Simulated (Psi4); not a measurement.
# CAM-B3LYP/def2-TZVP (density fitting, sweep point 4) run of C3H2F4 (2,3,3,3-tetrafluoropropene)

Aim: the vertical singlet–triplet gap of C3H2F4 (2,3,3,3-tetrafluoropropene) at CAM-B3LYP/def2-TZVP (density fitting, sweep point 4), from 2 runs. 

The results are computed with Psi4 1.11.

4 further runs of the same task are left out: 4 set aside as unsound or not needed. Runs told in other sessions of the task aren't counted.

## (1) The structure to begin with

The species is C3H2F4 (9 atoms), meant as a singlet with charge 0. As SMILES, `C=C(F)C(F)(F)F`. The coordinates come from a PBE0-D4/def2-TZVP relaxation.

Bond lengths: C1–C2 1.315 Å, C2–F3 1.331 Å, C2–C4 1.505 Å, C4–F5 1.335 Å, C4–F6 1.332 Å, C4–F7 1.335 Å, C1–H8 1.082 Å, C1–H9 1.079 Å. Some angles: C1–C2–F3 123.0°, C1–C2–C4 125.9°, F3–C2–C4 111.1°, C2–C4–F5 110.9°, C2–C4–F6 111.2°, C2–C4–F7 110.9°, F5–C4–F6 108.1°, F5–C4–F7 107.4°, F6–C4–F7 108.1°, C2–C1–H8 120.5°.

## (2) A single-point energy at CAM-B3LYP/def2-TZVP (density fitting, sweep point 4)

Contents of c3h2f4.in:

```
memory 1.6 GB

molecule system {
  0 1
  C      0.141300    -0.942200     1.073600
  C     -0.034700    -0.525700    -0.161700
  F     -0.225800    -1.353100    -1.186000
  C     -0.050500     0.909300    -0.615200
  F     -1.218900     1.216800    -1.184200
  F      0.143300     1.739700     0.407600
  F      0.905600     1.134000    -1.519800
  H      0.136100    -1.999400     1.302000
  H      0.292200    -0.225700     1.866800
  symmetry c1
}

set {
  puream               true
  scf_type             df
  dft_radial_points    50
  dft_spherical_points 194
}

e_tot, wfn = energy('cam-b3lyp/def2-TZVP', return_wfn=True)
print_variables()
```

The run is started by

```console
psi4 -n 1 c3h2f4.in c3h2f4.out
```

c3h2f4.out:

```text
[...]
  Running in c1 symmetry.
[...]
  Nuclear repulsion =  334.196036309598981
[...]
  Multiplicity = 1
[...]
  Nalpha       = 28
  Nbeta        = 28
[...]
    Number of basis functions: 229
[...]
   @DF-RKS iter   1:  -514.73821343704731   -2.83095e-01   3.27349e-03 ADIIS/DIIS
[...]
   @DF-RKS iter   9:  -514.95071371689210   -3.80669e-08   1.83233e-07 DIIS
[...]
    Orbital Energies [Eh]
    ---------------------
    Doubly Occupied:
       1A    -24.809232     2A    -24.803018     3A    -24.802957
       4A    -24.797823     5A    -10.521084     6A    -10.370722
       7A    -10.279846     8A     -1.422908     9A     -1.346111
      10A     -1.330263    11A     -1.325982    12A     -0.913275
      13A     -0.817723    14A     -0.735165    15A     -0.693644
      16A     -0.690204    17A     -0.673169    18A     -0.591103
      19A     -0.581782    20A     -0.565602    21A     -0.558409
      22A     -0.554129    23A     -0.532558    24A     -0.520901
      25A     -0.502423    26A     -0.500510    27A     -0.462017
      28A     -0.366499
[...]
  @DF-RKS Final Energy:  -514.95071371689210
   => Energetics <=
    Nuclear Repulsion Energy =            334.1960363095989806
    One-Electron Energy =               -1376.2386153319789628
    Two-Electron Energy =                 570.6411005969007419
    DFT Exchange-Correlation Energy =     -43.5492352914129270
    Empirical Dispersion Energy =           0.0000000000000000
    VV10 Nonlocal Energy =                  0.0000000000000000
    Total Energy =                       -514.9507137168920963
[...]
 Multipole Moments:
 ------------------------------------------------------------------------------------
     Multipole            Electronic (a.u.)      Nuclear  (a.u.)        Total (a.u.)
 ------------------------------------------------------------------------------------
 L = 1.  Multiply by 2.5417464519 to convert [e a0] to [Debye]
 Dipole X            :         -0.5666098            0.6680802            0.1014704
 Dipole Y            :          3.5410210           -3.9512591           -0.4102382
 Dipole Z            :         -4.5157599            5.2665629            0.7508031
 Magnitude           :                                                    0.8615665
[...]
```

It took 15 s on 1 thread of Intel Xeon at 2.60GHz (Ice Lake), shared host; peak memory 1.3 GiB.

## (3) The triplet at the same level

Contents of job.in:

```
memory 1.6 GB

molecule {
  0 3
  C      0.141300    -0.942200     1.073600
  C     -0.034700    -0.525700    -0.161700
  F     -0.225800    -1.353100    -1.186000
  C     -0.050500     0.909300    -0.615200
  F     -1.218900     1.216800    -1.184200
  F      0.143300     1.739700     0.407600
  F      0.905600     1.134000    -1.519800
  H      0.136100    -1.999400     1.302000
  H      0.292200    -0.225700     1.866800
  symmetry c1
}

set basis def2-TZVP
set reference uks
set puream true
set scf_type df
set dft_radial_points 50
set dft_spherical_points 194
set maxiter 100

energy_value, wavefunction = energy("cam-b3lyp", return_wfn=True)
print_variables()
```

The run is started by

```console
psi4 -i job.in -o job.out -n 1
```

job.out:

```text
[...]
  Running in c1 symmetry.
[...]
  Nuclear repulsion =  334.196036309598981
[...]
  Multiplicity = 3
[...]
  Nalpha       = 29
  Nbeta        = 27
[...]
    Number of basis functions: 229
[...]
   @DF-UKS iter   1:  -514.58426703069745   -1.29149e-01   3.11024e-03 DIIS/ADIIS
[...]
   @DF-UKS iter   9:  -514.78864771133919   -5.69560e-07   7.56959e-07 DIIS
[...]
   @S^2 Observed:                2.006630318E+00
[...]
    Orbital Energies [Eh]
    ---------------------
    Alpha Occupied:
       1A    -24.816208     2A    -24.806479     3A    -24.794593
       4A    -24.794526     5A    -10.511574     6A    -10.360037
       7A    -10.287275     8A     -1.417593     9A     -1.359851
      10A     -1.326774    11A     -1.319370    12A     -0.941955
      13A     -0.823017    14A     -0.737801    15A     -0.692190
      16A     -0.687599    17A     -0.679891    18A     -0.607859
      19A     -0.604093    20A     -0.565369    21A     -0.558323
      22A     -0.557301    23A     -0.533515    24A     -0.517315
      25A     -0.505795    26A     -0.497279    27A     -0.465179
      28A     -0.437016    29A     -0.205474
    Alpha Virtual:
[...]
  @DF-UKS Final Energy:  -514.78864771133919
   => Energetics <=
    Nuclear Repulsion Energy =            334.1960363095989806
    One-Electron Energy =               -1376.0904847097810944
    Two-Electron Energy =                 570.6947899808877764
    DFT Exchange-Correlation Energy =     -43.5889892920447437
    Empirical Dispersion Energy =           0.0000000000000000
    VV10 Nonlocal Energy =                  0.0000000000000000
    Total Energy =                       -514.7886477113391948
  UHF NO Occupations:
  HONO-2 :   27  A 1.9986252
  HONO-1 :   28  A 1.0000000
[...]
 Multipole Moments:
 ------------------------------------------------------------------------------------
     Multipole            Electronic (a.u.)      Nuclear  (a.u.)        Total (a.u.)
 ------------------------------------------------------------------------------------
 L = 1.  Multiply by 2.5417464519 to convert [e a0] to [Debye]
 Dipole X            :         -0.5774322            0.6680802            0.0906479
 Dipole Y            :          3.4281588           -3.9512591           -0.5231003
 Dipole Z            :         -4.5578661            5.2665629            0.7086968
 Magnitude           :                                                    0.8854954
[...]
```

Wall time 24 s (1 thread of Intel Xeon at 2.60GHz (Ice Lake), shared host); peak memory 1.3 GiB.

## (4) What came out

Level: CAM-B3LYP/def2-TZVP (density fitting, sweep point 4).

| quantity | value |
| --- | --- |
| singlet: total energy | -514.95071 Eh |
| singlet: dipole moment | 2.19 D |
| singlet: HOMO energy | -9.97 eV |
| singlet: LUMO energy | 0.42 eV |
| singlet: HOMO–LUMO gap | 10.39 eV |
| triplet: total energy | -514.78865 Eh |
| triplet: dipole moment | 2.25 D |
| triplet: HOMO energy (highest over α and β) | -5.59 eV |
| triplet: LUMO energy (lowest over α and β) | -3.94 eV |
| triplet: ⟨S²⟩ | 2.007 |
| vertical energy of the triplet above the singlet | 4.410 eV |

**Reading.** At this shape the triplet lies 4.41 eV (426 kJ/mol) above the singlet.
